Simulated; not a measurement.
# Ga3B2As: a trial structure relaxed, part 2 of 3

The task: take a trial cell of Ga3B2As to zero force and stress.

DFT PBE, scalar-relativistic, plane waves, PAW. The steps go on from the part before.

## Step 3: Final relaxation

Input file input.yaml:

```yaml
crystal:
  lattice:
    - [2.61556044, 1.51009453, 4.19204644]
    - [-2.61556044, 1.51009453, 4.19204644]
    - [0.0, -3.02018905, 4.19204644]
  atoms:
    - { symbol: Ga, position: [0.0, 0.5, 0.0] }
    - { symbol: Ga, position: [0.5, 0.0, 0.0] }
    - { symbol: Ga, position: [0.0, 0.0, 0.5] }
    - { symbol: B, position: [0.62478393, 0.62478393, 0.62478393] }
    - { symbol: B, position: [0.37521607, 0.37521607, 0.37521607] }
    - { symbol: As, position: [0.0, 0.0, 0.0] }
basis:
  ecutwfc: 420
kpoints:
  mp_grid: { grid: [12, 12, 12] }
hamiltonian:
  xc: pbe
scf:
  occupations: { method: gaussian, width: 0.1 }
output:
  forces: true
  stress: true
  eigenvalues: true
  write_density: true
  write_potential: true
  elf: true
  volumetric_format: npy
relax:
  adjacent_minimum: "off"
  f_tol: 0.01
  max_steps: 80
  cell: { stress_tol: 0.05 }
```

On the command line:

```
$ dft run input.yaml --threads 1 --pin off --max-ram 2560MiB --backend cpu --events-out ev --progress --plain --runs-dir out
```

Standard output:

```text
Warning: RAYON_NUM_THREADS=1 ignored (pool sized by the plan → 1); use --threads N
Engine: dft, x86_64-unknown-linux-gnu
Pseudopotentials: kind: paw
Pseudopotential: Ga, paw, valence charge 13, recommended cutoff 420 eV (normal), Ga.paw
Pseudopotential: B, paw, valence charge 3, recommended cutoff 420 eV (normal), B.paw
Pseudopotential: As, paw, valence charge 15, recommended cutoff 420 eV (normal), As.paw
Functional definition: PBE
  parameter kappa = 0.804
  parameter beta = 0.06672455060314922
  exchange = pbe_x(kappa = kappa, mu = beta*pi^2/3)
  correlation = pbe_c(beta = beta)
Crystal: 6 atoms, lattice volume = 99.345 Å³
Basis set: ecut = 420 eV, 1947 PW (Γ), exchange–correlation on 72×72×72 points (8 copies of the dense FFT grid, shifted against one another)
Bands: 36, of which v1, the nominal top of the filled ones, is band 30 counted from 1 (29 counted from 0)
Symmetry: 12 space group operations
Space group: R-3m (ITA 166), of the structure as read, at distance tolerance 4.6e-5 Å
k-points: 189 of 1728
Non-local potential: Ga, projectors of the file, l = 0: 2, l = 1: 2, l = 2: 3, l = 3: 1
Non-local potential: B, projectors of the file, l = 0: 2, l = 1: 2, l = 2: 1
Non-local potential: As, projectors of the file, l = 0: 2, l = 1: 2, l = 2: 3, l = 3: 1
PAW form: soft (Blöchl's): semilocal exchange-correlation on the pseudo side does not see the compensation charge
PAW one-centre angular grid: Ga, 590 points (default); XC on 64 Gauss nodes
PAW one-centre angular grid: B, 110 points (default); XC on 64 Gauss nodes
PAW one-centre angular grid: As, 590 points (default); XC on 64 Gauss nodes
Initial density: superposition of atomic densities (neutral atoms: chi_scale 0, normalization atom), corrected by the library's trained network
Initial wavefunctions: pseudopotential atomic-orbital guess
Functional: x = pbe(κ = 0.804, μ = 0.2195149727645171), c = pbe(β = 0.06672455060314922)
SCF iter   1: F=—  HF=-16508.454238 eV  |F-HF|=—  |Δ(HF+E_count)|=         —  Δρ=2.54e-3  dr2=1.24e-2  ethr=1.77e-3  ⟨swp⟩=5.7  Hψ=27862  notcnv=0
preconditioner: auto → Kerker (q_TF=auto, 2.508 Å⁻¹)  [metal: Δε(μ)=0.008 eV  Ē_g=12.861 eV  σ=0.100 eV  W_gap=0.04  n_scr=26 (ndim 8)  ℏωp=26.3 eV  f_vac=0.000  D(μ)=2.89/eV (n_scr^D=14)]
SCF iter   2: F=—  HF=-16508.452658 eV  |F-HF|=—  |Δ(HF+E_count)|=   1.58e-3  Δρ=1.23e-3  dr2=2.31e-3  ethr=2.07e-5  ⟨swp⟩=1.0  Hψ=8322  notcnv=0
SCF iter   3: F=—  HF=-16508.452541 eV  |F-HF|=—  |Δ(HF+E_count)|=   1.18e-4  Δρ=2.92e-4  dr2=1.22e-4  ethr=3.85e-6  ⟨swp⟩=2.0  Hψ=7824  notcnv=0
SCF iter   4: F=—  HF=-16508.452525 eV  |F-HF|=—  |Δ(HF+E_count)|=   1.57e-5  Δρ=1.46e-4  dr2=2.05e-5  ethr=2.03e-7  ⟨swp⟩=2.0  Hψ=11596  notcnv=0
SCF iter   5: F=—  HF=-16508.452514 eV  |F-HF|=—  |Δ(HF+E_count)|=   1.10e-5  Δρ=5.07e-5  dr2=2.37e-6  ethr=3.42e-8  ⟨swp⟩=2.0  Hψ=11356  notcnv=0
SCF iter   6: F=—  HF=-16508.452514 eV  |F-HF|=—  |Δ(HF+E_count)|=   4.54e-7  Δρ=2.10e-5  dr2=3.40e-7  ethr=3.94e-9  ⟨swp⟩=2.0  Hψ=12285  notcnv=0
SCF iter   7: F=-16508.452514 eV  HF=-16508.452514 eV  |F-HF|=9.50e-10  |Δ(HF+E_count)|=   1.12e-7  Δρ=4.89e-6  dr2=1.96e-8  ethr=1.67e-10  ⟨swp⟩=9.7  Hψ=44960  notcnv=0
SCF 1 converged in 7 iterations: F = -16508.452514 eV  dr2 = 1.96e-8
relax step   1: F+E_penalty+E_count = -16508.45251366 eV  Δ(F+E_penalty+E_count) = +0.000e0 eV  max|allowed force component| = 9.933e-2 eV/Å  Δτ_max = 0.0000 Å  P = +3.427 GPa  Ω = 99.345 Å³  (7 SCF iters, dr2 threshold 1.00e-7 eV, accepted)
Crystal: 6 atoms, lattice volume = 104.074 Å³
Basis set: ecut = 420 eV, 2061 PW (Γ), exchange–correlation on 72×72×72 points (8 copies of the dense FFT grid, shifted against one another)
Initial density: handed on by an earlier stage of this run
Initial wavefunctions: those handed on with the density
iter 1 solved again at ethr=1.12e-5 eV; its pass at ethr=3.10e-3 eV (dr2=6.73e-3 eV) is discarded
SCF iter   1: F=—  HF=-16508.532262 eV  |F-HF|=—  |Δ(HF+E_count)|=         —  Δρ=2.28e-3  dr2=6.85e-3  ethr=1.12e-5  ⟨swp⟩=2.4  Hψ=37973  notcnv=0
preconditioner: auto → Kerker (q_TF=auto, 2.489 Å⁻¹)  [metal: Δε(μ)=0.001 eV  Ē_g=12.752 eV  σ=0.100 eV  W_gap=0.01  n_scr=26 (ndim 8)  ℏωp=25.7 eV  f_vac=0.000  D(μ)=3.08/eV (n_scr^D=14)]
SCF iter   2: F=—  HF=-16508.531306 eV  |F-HF|=—  |Δ(HF+E_count)|=   9.56e-4  Δρ=1.32e-3  dr2=2.03e-3  ethr=1.12e-5  ⟨swp⟩=1.2  Hψ=6838  notcnv=0
SCF iter   3: F=—  HF=-16508.531014 eV  |F-HF|=—  |Δ(HF+E_count)|=   2.92e-4  Δρ=2.93e-4  dr2=1.26e-4  ethr=3.39e-6  ⟨swp⟩=2.3  Hψ=9814  notcnv=0
SCF iter   4: F=—  HF=-16508.531000 eV  |F-HF|=—  |Δ(HF+E_count)|=   1.44e-5  Δρ=1.71e-4  dr2=3.31e-5  ethr=2.10e-7  ⟨swp⟩=2.0  Hψ=12411  notcnv=0
SCF iter   5: F=—  HF=-16508.530987 eV  |F-HF|=—  |Δ(HF+E_count)|=   1.23e-5  Δρ=4.52e-5  dr2=4.94e-6  ethr=5.52e-8  ⟨swp⟩=2.0  Hψ=12488  notcnv=0
SCF iter   6: F=—  HF=-16508.530986 eV  |F-HF|=—  |Δ(HF+E_count)|=   9.90e-7  Δρ=2.04e-5  dr2=7.97e-7  ethr=8.23e-9  ⟨swp⟩=2.0  Hψ=12508  notcnv=0
SCF iter   7: F=-16508.530986 eV  HF=-16508.530986 eV  |F-HF|=3.83e-8  |Δ(HF+E_count)|=   4.37e-7  Δρ=9.25e-6  dr2=1.06e-7  ethr=1.00e-9  ⟨swp⟩=9.3  Hψ=53730  notcnv=0
SCF 2 converged in 7 iterations: F = -16508.530986 eV  dr2 = 1.06e-7
  Residual-converged pass: ⟨swp⟩=1.0  Hψ=7560  notcnv=0  max |occ|·‖R‖ = 7.1e-9 eV (tolerance 1.0e-8 eV)  dr2=1.06e-7  dr2_onsite=1.82e-8  max |Δocc| = 6.5e-10
relax step   2: F+E_penalty+E_count = -16508.53098601 eV  Δ(F+E_penalty+E_count) = -7.847e-2 eV  max|allowed force component| = 2.401e-1 eV/Å  Δτ_max = 0.0765 Å  P = +0.322 GPa  Ω = 104.074 Å³  energy of the carried Pulay correction = -1.730e-3 eV  (7 SCF iters, dr2 threshold 6.00e-7 eV, accepted)
Crystal: 6 atoms, lattice volume = 107.454 Å³
Basis set: ecut = 420 eV, 2085 PW (Γ), exchange–correlation on 72×72×72 points (8 copies of the dense FFT grid, shifted against one another)
iter 1 solved again at ethr=3.90e-5 eV; its pass at ethr=3.10e-3 eV (dr2=2.34e-2 eV) is discarded
SCF iter   1: F=—  HF=-16508.713808 eV  |F-HF|=—  |Δ(HF+E_count)|=         —  Δρ=4.71e-3  dr2=2.35e-2  ethr=3.90e-5  ⟨swp⟩=1.2  Hψ=33896  notcnv=0
preconditioner: auto → Kerker (q_TF=auto, 2.476 Å⁻¹)  [metal: Δε(μ)=0.009 eV  Ē_g=12.678 eV  σ=0.100 eV  W_gap=0.05  n_scr=26 (ndim 8)  ℏωp=25.3 eV  f_vac=0.000  D(μ)=3.28/eV (n_scr^D=20)]
SCF iter   2: F=—  HF=-16508.711594 eV  |F-HF|=—  |Δ(HF+E_count)|=   2.21e-3  Δρ=2.79e-3  dr2=8.29e-3  ethr=3.90e-5  ⟨swp⟩=1.0  Hψ=6805  notcnv=0
SCF iter   3: F=—  HF=-16508.710903 eV  |F-HF|=—  |Δ(HF+E_count)|=   6.90e-4  Δρ=4.73e-4  dr2=4.27e-4  ethr=1.38e-5  ⟨swp⟩=2.1  Hψ=8013  notcnv=0
SCF iter   4: F=—  HF=-16508.710892 eV  |F-HF|=—  |Δ(HF+E_count)|=   1.12e-5  Δρ=3.41e-4  dr2=1.53e-4  ethr=7.11e-7  ⟨swp⟩=2.0  Hψ=12504  notcnv=0
SCF iter   5: F=—  HF=-16508.710800 eV  |F-HF|=—  |Δ(HF+E_count)|=   9.17e-5  Δρ=8.60e-5  dr2=2.19e-5  ethr=2.55e-7  ⟨swp⟩=2.0  Hψ=12437  notcnv=0
SCF iter   6: F=—  HF=-16508.710796 eV  |F-HF|=—  |Δ(HF+E_count)|=   4.19e-6  Δρ=2.78e-5  dr2=1.47e-6  ethr=3.65e-8  ⟨swp⟩=2.0  Hψ=12519  notcnv=0
SCF iter   7: F=-16508.710795 eV  HF=-16508.710795 eV  |F-HF|=2.66e-7  |Δ(HF+E_count)|=   8.56e-7  Δρ=2.09e-5  dr2=5.37e-7  ethr=1.00e-9  ⟨swp⟩=10.8  Hψ=65868  notcnv=0
SCF 3 converged in 7 iterations: F = -16508.710795 eV  dr2 = 5.37e-7
relax step   3: F+E_penalty+E_count = -16508.71079504 eV  Δ(F+E_penalty+E_count) = -1.798e-1 eV  max|allowed force component| = 7.671e-1 eV/Å  Δτ_max = 0.1954 Å  P = -1.658 GPa  Ω = 107.454 Å³  energy of the carried Pulay correction = -2.918e-3 eV  (7 SCF iters, dr2 threshold 6.00e-7 eV, accepted)
[... from here on, the SCF cycles and remarks between the steps are left out ...]
relax step   4: F+E_penalty+E_count = -16509.16854877 eV  Δ(F+E_penalty+E_count) = -4.578e-1 eV  max|allowed force component| = 1.600e0 eV/Å  Δτ_max = 0.1962 Å  P = -2.428 GPa  Ω = 108.287 Å³  energy of the carried Pulay correction = -3.205e-3 eV  (8 SCF iters, dr2 threshold 6.00e-7 eV, accepted)
relax step   5: F+E_penalty+E_count = -16509.96136918 eV  Δ(F+E_penalty+E_count) = -7.928e-1 eV  max|allowed force component| = 2.088e0 eV/Å  Δτ_max = 0.1905 Å  P = -2.101 GPa  Ω = 108.302 Å³  energy of the carried Pulay correction = -3.210e-3 eV  (9 SCF iters, dr2 threshold 6.00e-7 eV, accepted)
relax step   6: F+E_penalty+E_count = -16510.06132048 eV  Δ(F+E_penalty+E_count) = -9.995e-2 eV  max|allowed force component| = 3.819e0 eV/Å  Δτ_max = 0.1948 Å  P = +2.362 GPa  Ω = 109.265 Å³  energy of the carried Pulay correction = -3.539e-3 eV  (10 SCF iters, dr2 threshold 6.00e-7 eV, accepted)
relax step   7: F+E_penalty+E_count = -16510.22145300 eV  Δ(F+E_penalty+E_count) = -1.601e-1 eV  max|allowed force component| = 1.386e0 eV/Å  Δτ_max = 0.1309 Å  P = -0.837 GPa  Ω = 107.503 Å³  energy of the carried Pulay correction = -2.935e-3 eV  (9 SCF iters, dr2 threshold 6.00e-7 eV, accepted)
relax step   8: F+E_penalty+E_count = -16510.30724643 eV  Δ(F+E_penalty+E_count) = -8.579e-2 eV  max|allowed force component| = 2.518e-1 eV/Å  Δτ_max = 0.0499 Å  P = -0.142 GPa  Ω = 108.219 Å³  energy of the carried Pulay correction = -3.182e-3 eV  (8 SCF iters, dr2 threshold 6.00e-7 eV, accepted)
relax step   9: F+E_penalty+E_count = -16510.30933028 eV  Δ(F+E_penalty+E_count) = -2.084e-3 eV  max|allowed force component| = 2.365e-2 eV/Å  Δτ_max = 0.0089 Å  P = -0.065 GPa  Ω = 108.448 Å³  energy of the carried Pulay correction = -3.260e-3 eV  (6 SCF iters, dr2 threshold 6.00e-7 eV, accepted)
relax step  10: F+E_penalty+E_count = -16510.30952691 eV  Δ(F+E_penalty+E_count) = -1.966e-4 eV  max|allowed force component| = 1.621e-3 eV/Å  Δτ_max = 0.0026 Å  P = -0.013 GPa  Ω = 108.362 Å³  energy of the carried Pulay correction = -3.230e-3 eV  (6 SCF iters, dr2 threshold 3.50e-8 eV, accepted)
Initial wavefunctions: pseudopotential atomic-orbital guess (no wavefunctions were taken with the density)
iter 1 solved again at ethr=1.15e-7 eV; its pass at ethr=3.10e-3 eV (dr2=6.89e-5 eV) is discarded
SCF iter   1: F=—  HF=-16510.306779 eV  |F-HF|=—  |Δ(HF+E_count)|=         —  Δρ=8.57e-4  dr2=2.26e-5  ethr=1.15e-7  ⟨swp⟩=2.3  Hψ=40690  notcnv=0
preconditioner: auto → Kerker (q_TF=auto, 2.472 Å⁻¹)  [metal: Δε(μ)=0.003 eV  Ē_g=13.130 eV  σ=0.100 eV  W_gap=0.02  n_scr=26 (ndim 8)  ℏωp=25.2 eV  f_vac=0.000  D(μ)=3.03/eV (n_scr^D=14)]
SCF iter   2: F=—  HF=-16510.312244 eV  |F-HF|=—  |Δ(HF+E_count)|=   5.47e-3  Δρ=4.39e-4  dr2=7.43e-6  ethr=3.77e-8  ⟨swp⟩=2.0  Hψ=11583  notcnv=0
SCF iter   3: F=—  HF=-16510.314030 eV  |F-HF|=—  |Δ(HF+E_count)|=   1.79e-3  Δρ=8.45e-5  dr2=2.69e-7  ethr=1.24e-8  ⟨swp⟩=2.0  Hψ=11560  notcnv=0
SCF iter   4: F=—  HF=-16510.314098 eV  |F-HF|=—  |Δ(HF+E_count)|=   6.80e-5  Δρ=8.80e-6  dr2=5.57e-8  ethr=4.48e-10  ⟨swp⟩=2.0  Hψ=11560  notcnv=0
SCF iter   5: F=—  HF=-16510.314098 eV  |F-HF|=—  |Δ(HF+E_count)|=   1.25e-7  Δρ=2.62e-6  dr2=8.77e-9  ethr=9.28e-11  ⟨swp⟩=2.0  Hψ=10632  notcnv=0
SCF iter   6: F=—  HF=-16510.314098 eV  |F-HF|=—  |Δ(HF+E_count)|=  3.17e-10  Δρ=1.56e-6  dr2=2.56e-9  ethr=1.46e-11  ⟨swp⟩=2.0  Hψ=11478  notcnv=0
SCF iter   7: F=—  HF=-16510.314098 eV  |F-HF|=—  |Δ(HF+E_count)|=   1.28e-8  Δρ=5.50e-7  dr2=6.68e-10  ethr=4.26e-12  ⟨swp⟩=2.0  Hψ=12485  notcnv=0
SCF iter   8: F=—  HF=-16510.314098 eV  |F-HF|=—  |Δ(HF+E_count)|=  5.75e-10  Δρ=3.01e-7  dr2=2.78e-10  ethr=1.11e-12  ⟨swp⟩=2.0  Hψ=12329  notcnv=0
SCF iter   9: F=-16510.314098 eV  HF=-16510.314098 eV  |F-HF|=3.64e-12  |Δ(HF+E_count)|=  3.64e-12  Δρ=1.21e-7  dr2=4.44e-11  ethr=1.00e-12  ⟨swp⟩=4.4  Hψ=35719  notcnv=0
SCF 11 converged in 9 iterations: F = -16510.314098 eV  dr2 = 4.44e-11
relax step  11: F+E_penalty+E_count = -16510.31409802 eV  Δ(F+E_penalty+E_count) = -4.571e-3 eV  max|allowed force component| = 2.881e-3 eV/Å  Δτ_max = 0.0000 Å  P = +0.020 GPa  Ω = 108.362 Å³  stress off target by 3.70e-2 GPa  SCF on the basis re-selected at this cell (its energy is not comparable with the rows above)  (9 SCF iters)
basis re-selected at this cell: Δ(F+E_penalty+E_count) = -4.571e-3 eV, ΔP = +0.033 GPa vs the last step (what re-selecting the basis moved, of the pressure what is left beyond the Pulay correction that the steps carried, after the strain that the cell walked since its last selection, with what the two solves' SCF thresholds leave and, on support functions, any second-order correction that the steps lacked; it is no measure of the basis error at this ecutwfc). This SCF's stress stands 3.70e-2 GPa from its target on what of the cell is left free (relax.cell.stress_tol is 5.00e-2 GPa) and its largest allowed force component is 2.88e-3 eV/Å (relax.f_tol is 1.00e-2 eV/Å): within both
SCF converged after 9 iterations
Free energy (F): -16510.314098 eV
Harris-Foulkes:  -16510.314098 eV  (|F-HF|=3.64e-12)
Internal energy: -16510.298978 eV  (E = F + TS)
E sigma→0 (E₀):  -16510.306538 eV
Entropy (-TS):   -0.015120 eV (-2.520 meV/atom)
Fermi energy:    7.610184 eV
--- Per-component energies (eV) ---
  E_band       = -445.321566
  E_kinetic    = 525.819412
  E_local      = -8542.099668  (includes V_loc(G=0)·N_el)
  E_nonlocal   = 628.068122
  E_hartree    = 4130.096087
  E_xc         = -344.557647
  E_vxc        = -320.805110  (∫ρ·V_xc dr)
  E_paw        = -7952.428350  (= ΣΔE_a)
  E_vpaw       = -996.496482  (= ΣTr[D̂ρ^β])
  E_aug_tail   = -0.000356  (compensation charges beyond the density's cutoff)
  E_ewald      = -4955.196579
  E_smearing   = -0.015120  (= −TS)
  E_closure    = 0.000000  (closes the sum)
  Σ components = -16510.314098   (vs F -16510.314098, Δ=0.00e0)
--- Forces (eV/Å), atoms counted from 1 ---
  atom   1  Ga     0.00000000    -0.00000000    -0.00000000
  atom   2  Ga     0.00000000     0.00000000    -0.00000000
  atom   3  Ga    -0.00000000    -0.00000000     0.00000000
  atom   4  B      0.00000000    -0.00000000    -0.00288064
  atom   5  B      0.00000000     0.00000000     0.00288064
  atom   6  As     0.00000000    -0.00000000     0.00000000
  max |Σ_I F_I| component: 8.67e-19 eV/Å
--- Stress (GPa, compression-positive) ---
        0.010986       0.000000      -0.000000
        0.000000       0.010986       0.000000
        0.000000       0.000000       0.037036
  P = ⅓ Tr σ = 0.0197 GPa (0.197 kbar)
--- Band table (eV; the first three rows and the last of 189) ---
  k-point 0: bands = ["-28.1690", "-28.1563", "-28.1563", "-28.1073", "-28.1073", "-7.7320", "-7.6118", "-7.5629", "-7.5629", "-7.4070", "-7.3540", "-7.3540", "-7.2344", "-7.2344", "-7.2031", "-7.1971", "-7.1971", "-7.1431", "-7.1431", "-7.0220", "-4.7799", "-0.7755", "2.0540", "3.1835", "3.5758", "3.5758", "4.7806", "4.7806", "5.3039", "6.2722", "6.2722", "6.8133", "6.9413", "9.7411", "9.7411", "13.0815"]
  k-point 1: bands = ["-28.1690", "-28.1563", "-28.1562", "-28.1073", "-28.1073", "-7.7236", "-7.6063", "-7.5610", "-7.5548", "-7.4037", "-7.3540", "-7.3515", "-7.2380", "-7.2349", "-7.2049", "-7.2015", "-7.1977", "-7.1512", "-7.1442", "-7.0299", "-4.7468", "-0.8391", "1.9228", "2.9403", "3.4869", "3.6162", "4.8856", "4.8922", "5.5892", "6.2632", "6.2665", "6.8422", "7.1347", "9.8836", "9.9154", "12.7846"]
  k-point 2: bands = ["-28.1690", "-28.1563", "-28.1562", "-28.1073", "-28.1073", "-7.6997", "-7.5914", "-7.5547", "-7.5310", "-7.3940", "-7.3540", "-7.3441", "-7.2492", "-7.2365", "-7.2143", "-7.2113", "-7.1985", "-7.1745", "-7.1484", "-7.0518", "-4.6495", "-1.0262", "1.6325", "2.4728", "3.3047", "3.7366", "5.0475", "5.0609", "6.0687", "6.2750", "6.3415", "7.2631", "7.5708", "10.2531", "10.3657", "12.0707"]
  k-point 188: bands = ["-28.1688", "-28.1560", "-28.1560", "-28.1072", "-28.1072", "-7.7071", "-7.5626", "-7.5626", "-7.5267", "-7.4057", "-7.3603", "-7.3603", "-7.2393", "-7.2393", "-7.2044", "-7.1976", "-7.1976", "-7.1485", "-7.1485", "-7.0220", "-3.7105", "-2.9977", "1.2368", "3.3672", "3.3672", "3.5137", "3.8894", "3.8894", "6.3363", "7.9603", "9.0336", "9.0336", "9.2975", "10.6479", "10.6479", "12.2158"]
--- Relaxed structure (10 steps of the walk, 10 accepted, 1 SCFs on fresh bases) ---
  F+E_penalty+E_count = -16510.31409802 eV   max|allowed force component| = 2.881e-3 eV/Å   (the final SCF, on the basis selected at the relaxed cell)
  cell:  # Å, volume = 108.3617 Å³
    - [2.6942612676778896, 1.5555324698742932, 4.309292409364533]
    - [-2.6942612676778896, 1.5555324698742932, 4.309292409364533]
    - [2.7943899537374834e-33, -3.1110649346087427, 4.309292411219871]
  atoms:
    - { symbol: Ga, position: [-2.7755575615628914e-17, 0.5, 2.7755575615628914e-17] }
    - { symbol: Ga, position: [0.5, -2.7755575615628914e-17, 2.7755575615628914e-17] }
    - { symbol: Ga, position: [0.0, 0.0, 0.4999999999999999] }
    - { symbol: B, position: [0.5624530410886504, 0.5624530410886504, 0.5624530410886502] }
    - { symbol: B, position: [0.4375469589113497, 0.4375469589113497, 0.43754695891134976] }
    - { symbol: As, position: [1.6552521547375e-18, 1.6552521547374999e-18, 1.6552521556947154e-18] }
```

Run time: 8.6 min. Hardware: 1 thread of Intel Xeon at 2.70GHz, shared host; peak memory 0.81 GiB.

Relaxation path:

```
step  energy from step 1 (eV/cell)  largest force component (eV/Å)  pressure (GPa)  volume (Å³)
   1                        0.0000                          0.0993            3.43        99.35
   2                       -0.0785                          0.2401            0.32       104.07
   3                       -0.2583                          0.7671           -1.66       107.45
   4                       -0.7160                          1.6002           -2.43       108.29
   5                       -1.5089                          2.0880           -2.10       108.30
   6                       -1.6088                          3.8193            2.36       109.27
   7                       -1.7689                          1.3859           -0.84       107.50
   8                       -1.8547                          0.2518           -0.14       108.22
   9                       -1.8568                          0.0237           -0.07       108.45
  10                       -1.8570                          0.0016           -0.01       108.36
  11                       -1.8616                          0.0029            0.02       108.36
```

Step 1 is the start. Step 11 repeats the geometry before it on a plane-wave basis chosen anew for that cell, so its energy need not be comparable with the rows above.

Lengths and angles in the start's conventional setting:

|  | before | after | change |
| --- | --- | --- | --- |
| a (Å) | 5.231 | 5.389 | +3.0 % |
| b (Å) | 5.231 | 5.389 | +3.0 % |
| c (Å) | 12.576 | 12.928 | +2.8 % |
| volume (Å³/atom) | 16.56 | 18.06 | +9.1 % |
| shortest distance (Å) | 2.583 | 1.615 | -37.5 % |
| space group (0.01 Å) | R-3m | R-3m | same |

Forces and stress were held to the start's 12 operations: a distortion of lower symmetry was not tested.

The maps below are laid out on this run's own conventional cell (a, b, c = 5.389, 5.389, 12.928 Å).

Density in a lattice plane of the grid's cell (edges 5.39 and 12.93 Å, at 0.000 of the third edge), which holds Ga and B and As.

Values in e/Å³, 12 rows by 6 columns:
```
 0.42  0.26  0.12  0.09  0.12  0.26
 0.22  0.49  0.45  0.17  0.45  0.49
 0.08  0.11  0.12  0.11  0.12  0.11
 0.09  0.05  0.06  0.10  0.06  0.05
 0.50  0.26  0.12  0.28  0.12  0.26
 1.04  0.30  0.49 46.88  0.49  0.30
 0.50  0.26  0.12  0.28  0.12  0.26
 0.09  0.05  0.06  0.10  0.06  0.05
 0.08  0.11  0.12  0.11  0.12  0.11
 0.22  0.49  0.45  0.17  0.45  0.49
 0.42  0.26  0.12  0.09  0.12  0.26
33.75  0.69  0.06  0.03  0.06  0.69
```
Columns run along the first of these edges and rows up along the second, over one cell in 6 and 12 even steps from the bottom left corner. Atoms in the plane (fractional): Ga at (0.50, 0.50), B at (1.00, 0.56), B at (0.00, 0.44), As at (0.00, 0.00).

ELF in the same plane.

Ten even steps from '0' (0.03) to '9' (0.92):
```
5652000256
3432222234
3322222223
4322222223
2222111222
1000111000
9710232017
7851232158
0552212255
9842141248
0552212255
7851232158
9710232017
1000111000
2222111222
4322222223
3322222223
3432222234
5652000256
4462000264
```
Columns run along the first of these edges and rows up along the second, over one cell in 10 and 20 even steps from the bottom left corner. Atoms in the plane (fractional): Ga at (0.50, 0.50), B at (1.00, 0.56), B at (0.00, 0.44), As at (0.00, 0.00).

Both are smooth fields of the valence electrons: close to the nuclei they are not physical.

Outside the cores ELF peaks at 0.93 beside B, off the lines to its neighbours, 1.0 Å from B; 0.92 on the B–B line, 0.8 Å from B; 0.67 beside As, off the lines to its neighbours, 0.9 Å from As.

(Continued in part 3 of 3.)
